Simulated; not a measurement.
# Ba2C3: from a guess to a relaxed structure

The task: take a trial cell of Ba2C3 to zero force and stress.

Method: DFT PBE, scalar-relativistic, plane waves, PAW.

### Step 1. Starting point

It takes space group Pm-3m (No. 221, cubic). The conventional cell has a = 4.754 Å, b = 4.754 Å, c = 4.754 Å, α = 90.00°, β = 90.00°, γ = 90.00°. Ba (site symmetry m-3m) is surrounded by 12 C at 3.36 Å. Ba (site symmetry m-3m) has 6 C at 2.38 Å as nearest neighbours. C (site symmetry 4/mmm) is surrounded by 6 Ba at 2.38 to 3.36 Å.

As a file:

```cif
data_structure
_symmetry_space_group_name_H-M 'P 1'
_symmetry_Int_Tables_number 1
_cell_length_a 4.7536
_cell_length_b 4.7536
_cell_length_c 4.7536
_cell_angle_alpha 90.000
_cell_angle_beta 90.000
_cell_angle_gamma 90.000
_cell_volume 107.41
loop_
_atom_site_label
_atom_site_type_symbol
_atom_site_fract_x
_atom_site_fract_y
_atom_site_fract_z
_atom_site_occupancy
Ba1 Ba 0.50000 0.50000 0.50000 1
Ba2 Ba 0.00000 0.00000 0.00000 1
C1 C 0.50000 0.00000 0.00000 1
C2 C 0.00000 0.50000 0.00000 1
C3 C 0.00000 0.00000 0.50000 1
```

The cell is invented: random cell by space group and Wyckoff sites (Pm-3m, No. 221). Its size is a rough estimate.

### Step 2. A first look at the guess

Input file input.yaml:

```yaml
crystal:
  lattice:
    - [4.75357917, 0.0, 0.0]
    - [0.0, 4.75357917, 0.0]
    - [0.0, 0.0, 4.75357917]
  atoms:
    - { symbol: Ba, position: [0.5, 0.5, 0.5] }
    - { symbol: Ba, position: [0.0, 0.0, 0.0] }
    - { symbol: C, position: [0.5, 0.0, 0.0] }
    - { symbol: C, position: [0.0, 0.5, 0.0] }
    - { symbol: C, position: [0.0, 0.0, 0.5] }
basis:
  ecutwfc: 420
kpoints:
  mp_grid: { grid: [4, 4, 4] }
hamiltonian:
  xc: pbe
scf:
  occupations: { method: gaussian, width: 0.1 }
  lower_state_search: "off"
output:
  forces: true
  stress: true
  eigenvalues: true
```

Command:

```
$ dft run input.yaml --threads 1 --pin off --max-ram 2048MiB --backend cpu --events-out ev --progress --plain --runs-dir out
```

Standard output (excerpt; [...] marks lines left out):

```text
Warning: RAYON_NUM_THREADS=1 ignored (pool sized by the plan → 1); use --threads N
[...]
Pseudopotentials: kind: paw
Pseudopotential: Ba, paw, valence charge 10, recommended cutoff 420 eV (normal), Ba.paw
Pseudopotential: C, paw, valence charge 4, recommended cutoff 420 eV (normal), C.paw
Functional definition: PBE
[...]
Crystal: 5 atoms, lattice volume = 107.414 Å³
Basis set: ecut = 420 eV, 2103 PW (Γ), exchange–correlation on 64×64×64 points (8 copies of the dense FFT grid, shifted against one another)
Bands: 21, of which v1, the nominal top of the filled ones, is band 16 counted from 1 (15 counted from 0)
Symmetry: 48 space group operations
Space group: Pm-3m (ITA 221), of the structure as read, at distance tolerance 4.8e-5 Å
[...]
--- Forces (eV/Å), atoms counted from 1 ---
  atom   1  Ba     0.00000000    -0.00000000     0.00000000
  atom   2  Ba    -0.00000000    -0.00000000     0.00000000
  atom   3  C     -0.00000000    -0.00000000    -0.00000000
  atom   4  C      0.00000000    -0.00000000    -0.00000000
  atom   5  C      0.00000000     0.00000000     0.00000000
[...]
--- Stress (GPa, compression-positive) ---
       -2.168320       0.000000       0.000000
       -0.000000      -2.168320       0.000000
        0.000000       0.000000      -2.168320
  P = ⅓ Tr σ = -2.1683 GPa (-21.683 kbar)
--- Band table (eV; the first three rows and the last of 10) ---
  k-point 0: bands = ["-19.2799", "-18.7508", "-4.9513", "-4.9513", "-4.9513", "-4.2427", "-4.2427", "-4.2427", "-1.3848", "-1.3848", "-1.3554", "7.4846", "7.4846", "7.4846", "7.5017", "7.5017", "7.5017", "9.8985", "9.8985", "9.8985", "10.9590"]
[...]
```

It took 1.1 s on 1 thread of Intel Xeon 6975P-C (Granite Rapids), shared host; peak memory 0.37 GiB.

The probe gives pressure -2.2 GPa, largest force 0.00 eV/Å, gap on this mesh none (metal). A guess like this is first relaxed loosely on the coarse mesh.

### Step 3. Coarse relaxation

Edit input.yaml of step 2 so:

```diff
@@ -24 +24,6 @@
   eigenvalues: true
+relax:
+  adjacent_minimum: "off"
+  f_tol: 0.04
+  max_steps: 70
+  cell: { stress_tol: 0.4 }
```

Command:

```
$ dft run input.yaml --threads 1 --pin off --max-ram 2048MiB --backend cpu --events-out ev --progress --plain --runs-dir out
```

Standard output:

```text
Warning: RAYON_NUM_THREADS=1 ignored (pool sized by the plan → 1); use --threads N
Engine: dft, x86_64-unknown-linux-gnu
Pseudopotentials: kind: paw
Pseudopotential: Ba, paw, valence charge 10, recommended cutoff 420 eV (normal), Ba.paw
Pseudopotential: C, paw, valence charge 4, recommended cutoff 420 eV (normal), C.paw
Functional definition: PBE
  parameter kappa = 0.804
  parameter beta = 0.06672455060314922
  exchange = pbe_x(kappa = kappa, mu = beta*pi^2/3)
  correlation = pbe_c(beta = beta)
Crystal: 5 atoms, lattice volume = 107.414 Å³
Basis set: ecut = 420 eV, 2103 PW (Γ), exchange–correlation on 64×64×64 points (8 copies of the dense FFT grid, shifted against one another)
Bands: 21, of which v1, the nominal top of the filled ones, is band 16 counted from 1 (15 counted from 0)
Symmetry: 48 space group operations
Space group: Pm-3m (ITA 221), of the structure as read, at distance tolerance 4.8e-5 Å
k-points: 10 of 64
Non-local potential: Ba, projectors of the file, l = 0: 3, l = 1: 2, l = 2: 2, l = 3: 2
Non-local potential: C, projectors of the file, l = 0: 2, l = 1: 2, l = 2: 1
PAW form: soft (Blöchl's): semilocal exchange-correlation on the pseudo side does not see the compensation charge
PAW one-centre angular grid: Ba, 194 points (default); XC on 64 Gauss nodes
PAW one-centre angular grid: C, 110 points (default); XC on 64 Gauss nodes
Initial density: superposition of atomic densities (neutral atoms: chi_scale 0, normalization atom), corrected by the library's trained network
Initial wavefunctions: pseudopotential atomic-orbital guess
Functional: x = pbe(κ = 0.804, μ = 0.2195149727645171), c = pbe(β = 0.06672455060314922)
SCF iter   1: F=—  HF=-12639.977658 eV  |F-HF|=—  |Δ(HF+E_count)|=         —  Δρ=2.06e-2  dr2=5.80e-1  ethr=1.77e-3  ⟨swp⟩=6.9  Hψ=1203  notcnv=0
preconditioner: auto → Resta (q_TF=auto, 2.230 Å⁻¹)  ε∞=5.4  [insulator: Δε(μ)=0.188 eV  Ē_g=9.089 eV  σ=0.100 eV  W_gap=0.61  n_scr=18 (ndim 8)  ℏωp=19.0 eV  f_vac=0.000  D(μ)=1.18/eV (n_scr^D=6)  ε∞_Penn≈5.4]
SCF iter   2: F=—  HF=-12639.839621 eV  |F-HF|=—  |Δ(HF+E_count)|=   1.38e-1  Δρ=9.85e-3  dr2=1.19e-1  ethr=1.77e-3  ⟨swp⟩=2.9  Hψ=391  notcnv=0  defer=3
SCF iter   3: F=—  HF=-12639.807080 eV  |F-HF|=—  |Δ(HF+E_count)|=   3.25e-2  Δρ=2.17e-3  dr2=8.69e-3  ethr=3.72e-4  ⟨swp⟩=2.6  Hψ=315  notcnv=0  defer=3
SCF iter   4: F=—  HF=-12639.804920 eV  |F-HF|=—  |Δ(HF+E_count)|=   2.16e-3  Δρ=4.12e-4  dr2=2.29e-4  ethr=2.72e-5  ⟨swp⟩=2.1  Hψ=292  notcnv=0  defer=3
SCF iter   5: F=—  HF=-12639.804967 eV  |F-HF|=—  |Δ(HF+E_count)|=   4.72e-5  Δρ=5.50e-5  dr2=3.22e-6  ethr=7.17e-7  ⟨swp⟩=2.9  Hψ=359  notcnv=0  defer=3
SCF iter   6: F=—  HF=-12639.805004 eV  |F-HF|=—  |Δ(HF+E_count)|=   3.75e-5  Δρ=1.24e-5  dr2=1.68e-7  ethr=1.01e-8  ⟨swp⟩=2.2  Hψ=357  notcnv=0  defer=3
SCF iter   7: F=-12639.805005 eV  HF=-12639.805005 eV  |F-HF|=7.13e-9  |Δ(HF+E_count)|=   2.75e-7  Δρ=2.34e-6  dr2=6.32e-9  ethr=3.13e-10  ⟨swp⟩=8.7  Hψ=1162  notcnv=0
SCF 1 converged in 7 iterations: F = -12639.805005 eV  dr2 = 6.32e-9
relax step   1: F+E_penalty+E_count = -12639.80500474 eV  Δ(F+E_penalty+E_count) = +0.000e0 eV  max|allowed force component| = 3.892e-30 eV/Å  Δτ_max = 0.0000 Å  P = -2.168 GPa  Ω = 107.414 Å³  (7 SCF iters, dr2 threshold 1.00e-7 eV, accepted)
Crystal: 5 atoms, lattice volume = 101.721 Å³
Basis set: ecut = 420 eV, 1935 PW (Γ), exchange–correlation on 64×64×64 points (8 copies of the dense FFT grid, shifted against one another)
Initial density: handed on by an earlier stage of this run
Initial wavefunctions: those handed on with the density
iter 1 solved again at ethr=8.25e-5 eV; its pass at ethr=3.10e-3 eV (dr2=2.64e-2 eV) is discarded
SCF iter   1: F=—  HF=-12639.852861 eV  |F-HF|=—  |Δ(HF+E_count)|=         —  Δρ=4.39e-3  dr2=2.56e-2  ethr=8.25e-5  ⟨swp⟩=1.0  Hψ=1260  notcnv=0
preconditioner: auto → Kerker (q_TF=auto, 2.250 Å⁻¹)  [metal: Δε(μ)=0.087 eV  Ē_g=9.072 eV  σ=0.100 eV  W_gap=0.44  n_scr=18 (ndim 8)  ℏωp=19.5 eV  f_vac=0.000  D(μ)=1.23/eV (n_scr^D=6)]
SCF iter   2: F=—  HF=-12639.847199 eV  |F-HF|=—  |Δ(HF+E_count)|=   5.66e-3  Δρ=2.09e-3  dr2=5.66e-3  ethr=8.01e-5  ⟨swp⟩=2.1  Hψ=289  notcnv=0
SCF iter   3: F=—  HF=-12639.845657 eV  |F-HF|=—  |Δ(HF+E_count)|=   1.54e-3  Δρ=3.79e-4  dr2=1.39e-4  ethr=1.77e-5  ⟨swp⟩=2.0  Hψ=282  notcnv=0
SCF iter   4: F=—  HF=-12639.845713 eV  |F-HF|=—  |Δ(HF+E_count)|=   5.55e-5  Δρ=7.01e-5  dr2=7.32e-6  ethr=4.36e-7  ⟨swp⟩=2.1  Hψ=351  notcnv=0
SCF iter   5: F=—  HF=-12639.845716 eV  |F-HF|=—  |Δ(HF+E_count)|=   3.30e-6  Δρ=1.99e-5  dr2=9.28e-7  ethr=2.29e-8  ⟨swp⟩=2.3  Hψ=302  notcnv=0
SCF iter   6: F=-12639.845716 eV  HF=-12639.845716 eV  |F-HF|=5.97e-8  |Δ(HF+E_count)|=   1.11e-7  Δρ=5.29e-6  dr2=9.72e-8  ethr=1.56e-9  ⟨swp⟩=6.4  Hψ=1041  notcnv=0
SCF 2 converged in 6 iterations: F = -12639.845716 eV  dr2 = 9.72e-8
relax step   2: F+E_penalty+E_count = -12639.84571611 eV  Δ(F+E_penalty+E_count) = -4.071e-2 eV  max|allowed force component| = 1.680e-30 eV/Å  Δτ_max = 0.0000 Å  P = +0.273 GPa  Ω = 101.721 Å³  energy of the carried Pulay correction = +4.699e-3 eV  (6 SCF iters, dr2 threshold 5.00e-7 eV, accepted)
Initial wavefunctions: pseudopotential atomic-orbital guess (no wavefunctions were taken with the density)
iter 1 solved again at ethr=2.87e-8 eV; its pass at ethr=3.10e-3 eV (dr2=9.20e-6 eV) is discarded
SCF iter   1: F=—  HF=-12639.842138 eV  |F-HF|=—  |Δ(HF+E_count)|=         —  Δρ=1.17e-4  dr2=2.58e-6  ethr=2.87e-8  ⟨swp⟩=3.2  Hψ=1825  notcnv=0
preconditioner: auto → Kerker (q_TF=auto, 2.250 Å⁻¹)  [metal: Δε(μ)=0.083 eV  Ē_g=9.101 eV  σ=0.100 eV  W_gap=0.42  n_scr=18 (ndim 8)  ℏωp=19.5 eV  f_vac=0.000  D(μ)=1.21/eV (n_scr^D=6)]
SCF iter   2: F=—  HF=-12639.842187 eV  |F-HF|=—  |Δ(HF+E_count)|=   4.96e-5  Δρ=6.13e-5  dr2=5.51e-7  ethr=8.06e-9  ⟨swp⟩=2.0  Hψ=292  notcnv=0
SCF iter   3: F=—  HF=-12639.842190 eV  |F-HF|=—  |Δ(HF+E_count)|=   2.95e-6  Δρ=8.13e-6  dr2=2.85e-8  ethr=1.72e-9  ⟨swp⟩=2.0  Hψ=343  notcnv=0
iter 4 did not close the SCF: its close was put off for the readings that it lacked (scf_convergence_deferred on its scf_iter line)
SCF iter   4: F=-12639.842190 eV  HF=-12639.842190 eV  |F-HF|=1.61e-9  |Δ(HF+E_count)|=   4.13e-8  Δρ=8.91e-7  dr2=2.73e-9  ethr=8.90e-11  ⟨swp⟩=2.0  Hψ=313  notcnv=0
iter 5 did not close the SCF: its close was put off for the readings that it lacked (scf_convergence_deferred on its scf_iter line)
SCF iter   5: F=-12639.842190 eV  HF=-12639.842190 eV  |F-HF|=6.73e-11  |Δ(HF+E_count)|=  6.48e-10  Δρ=2.47e-7  dr2=1.34e-10  ethr=8.54e-12  ⟨swp⟩=2.6  Hψ=370  notcnv=0
SCF iter   6: F=-12639.842190 eV  HF=-12639.842190 eV  |F-HF|=3.64e-12  |Δ(HF+E_count)|=  2.00e-11  Δρ=4.73e-8  dr2=1.59e-12  ethr=1.00e-12  ⟨swp⟩=2.6  Hψ=746  notcnv=0
SCF 3 converged in 6 iterations: F = -12639.842190 eV  dr2 = 1.59e-12
relax step   3: F+E_penalty+E_count = -12639.84219014 eV  Δ(F+E_penalty+E_count) = +3.526e-3 eV  max|allowed force component| = 1.476e-30 eV/Å  Δτ_max = 0.0000 Å  P = +0.217 GPa  Ω = 101.721 Å³  stress off target by 2.17e-1 GPa  SCF on the basis re-selected at this cell (its energy is not comparable with the rows above)  (6 SCF iters)
basis re-selected at this cell: Δ(F+E_penalty+E_count) = +3.526e-3 eV, ΔP = -0.056 GPa vs the last step (what re-selecting the basis moved, of the pressure what is left beyond the Pulay correction that the steps carried, after the strain that the cell walked since its last selection, with what the two solves' SCF thresholds leave and, on support functions, any second-order correction that the steps lacked; it is no measure of the basis error at this ecutwfc). This SCF's stress stands 2.17e-1 GPa from its target on what of the cell is left free (relax.cell.stress_tol is 4.00e-1 GPa) and its largest allowed force component is 1.48e-30 eV/Å (relax.f_tol is 4.00e-2 eV/Å): within both
SCF converged after 6 iterations
Free energy (F): -12639.842190 eV
Harris-Foulkes:  -12639.842190 eV  (|F-HF|=3.64e-12)
Internal energy: -12639.836142 eV  (E = F + TS)
E sigma→0 (E₀):  -12639.839166 eV
Entropy (-TS):   -0.006048 eV (-1.210 meV/atom)
Fermi energy:    8.044400 eV
--- Per-component energies (eV) ---
  E_band       = -51.207502
  E_kinetic    = 580.720600
  E_local      = -758.209576  (includes V_loc(G=0)·N_el)
  E_nonlocal   = 201.308032
  E_hartree    = 227.413608
  E_xc         = -474.973336
  E_vxc        = -443.210812  (∫ρ·V_xc dr)
  E_paw        = -10746.048610  (= ΣΔE_a)
  E_vpaw       = -86.642967  (= ΣTr[D̂ρ^β])
  E_aug_tail   = 0.000005  (compensation charges beyond the density's cutoff)
  E_ewald      = -1670.046865
  E_smearing   = -0.006048  (= −TS)
  E_closure    = 0.000000  (closes the sum)
  Σ components = -12639.842190   (vs F -12639.842190, Δ=0.00e0)
--- Forces (eV/Å), atoms counted from 1 ---
  atom   1  Ba     0.00000000    -0.00000000    -0.00000000
  atom   2  Ba    -0.00000000    -0.00000000    -0.00000000
  atom   3  C      0.00000000    -0.00000000     0.00000000
  atom   4  C      0.00000000    -0.00000000    -0.00000000
  atom   5  C      0.00000000     0.00000000     0.00000000
  max |Σ_I F_I| component: 2.48e-30 eV/Å
--- Stress (GPa, compression-positive) ---
        0.216761       0.000000      -0.000000
        0.000000       0.216761      -0.000000
       -0.000000      -0.000000       0.216761
  P = ⅓ Tr σ = 0.2168 GPa (2.168 kbar)
--- Band table (eV; the first three rows and the last of 10) ---
  k-point 0: bands = ["-18.5436", "-18.1396", "-4.4453", "-4.4453", "-4.4453", "-3.5095", "-3.5095", "-3.5095", "-0.8759", "-0.8759", "-0.7395", "8.0273", "8.0273", "8.0273", "8.1101", "8.1101", "8.1101", "10.8355", "10.8355", "10.8355", "11.5591"]
  k-point 1: bands = ["-18.5214", "-18.1480", "-4.9875", "-4.3622", "-4.3622", "-3.8377", "-3.5749", "-3.5749", "-0.8442", "-0.5167", "0.7028", "7.5104", "7.5400", "7.5400", "7.6200", "7.8203", "7.8203", "8.8631", "10.7976", "10.7976", "11.8773"]
  k-point 2: bands = ["-18.4976", "-18.1579", "-5.3992", "-4.2591", "-4.2591", "-4.0539", "-3.6606", "-3.6606", "-0.8118", "-0.2537", "2.6078", "6.5267", "7.1170", "7.2016", "7.2016", "7.2328", "7.5514", "7.5514", "10.7745", "10.7745", "12.6012"]
  k-point 9: bands = ["-18.4790", "-18.1128", "-5.3281", "-5.3281", "-5.3281", "-3.8613", "-3.8613", "-3.8613", "2.6604", "2.6604", "2.6604", "5.9504", "5.9504", "5.9504", "6.0270", "6.0270", "7.7436", "9.3957", "9.3957", "9.3957", "12.9117"]
--- Relaxed structure (2 steps of the walk, 2 accepted, 1 SCFs on fresh bases) ---
  F+E_penalty+E_count = -12639.84219014 eV   max|allowed force component| = 1.476e-30 eV/Å   (the final SCF, on the basis selected at the relaxed cell)
  cell:  # Å, volume = 101.7208 Å³
    - [4.668061428774851, -7.5432256155166735e-34, -5.135813185032629e-34]
    - [-7.5432256155166735e-34, 4.668061428774851, 0.0]
    - [-5.135813185032629e-34, 0.0, 4.668061428774851]
  atoms:
    - { symbol: Ba, position: [0.5, 0.5, 0.5] }
    - { symbol: Ba, position: [1.3884953163780142e-35, -1.434919171940805e-36, -7.59663091027485e-37] }
    - { symbol: C, position: [0.5, 3.629501434909103e-36, 8.440701011416792e-38] }
    - { symbol: C, position: [2.701024323653288e-36, 0.5, -3.3762804045665995e-37] }
    - { symbol: C, position: [5.4442521523636385e-36, 3.629501434909095e-36, 0.5] }
```

Run time: 3.3 s. Hardware: 1 thread of Intel Xeon 6975P-C (Granite Rapids), shared host; peak memory 0.38 GiB.

Relaxation path:

| step | E - E(step 1) (eV/cell) | largest force component (eV/Å) | pressure (GPa) | volume (Å³) |
| --- | --- | --- | --- | --- |
| 1 | 0.0000 | 0.0000 | -2.17 | 107.41 |
| 2 | -0.0407 | 0.0000 | 0.27 | 101.72 |
| 3 | -0.0372 | 0.0000 | 0.22 | 101.72 |

Step 1 is the start. Step 3 repeats the geometry before it on a plane-wave basis chosen anew for that cell, so its energy need not be comparable with the rows above.

|  | before | after | change |
| --- | --- | --- | --- |
| a (Å) | 4.754 | 4.668 | -1.8 % |
| b (Å) | 4.754 | 4.668 | -1.8 % |
| c (Å) | 4.754 | 4.668 | -1.8 % |
| volume (Å³/atom) | 21.48 | 20.34 | -5.3 % |
| shortest distance (Å) | 2.377 | 2.334 | -1.8 % |
| space group (0.01 Å) | Pm-3m | Pm-3m | same |

Forces and stress were held to the start's 48 operations: a distortion of lower symmetry was not tested.

(Continued in part 2 of 3.)
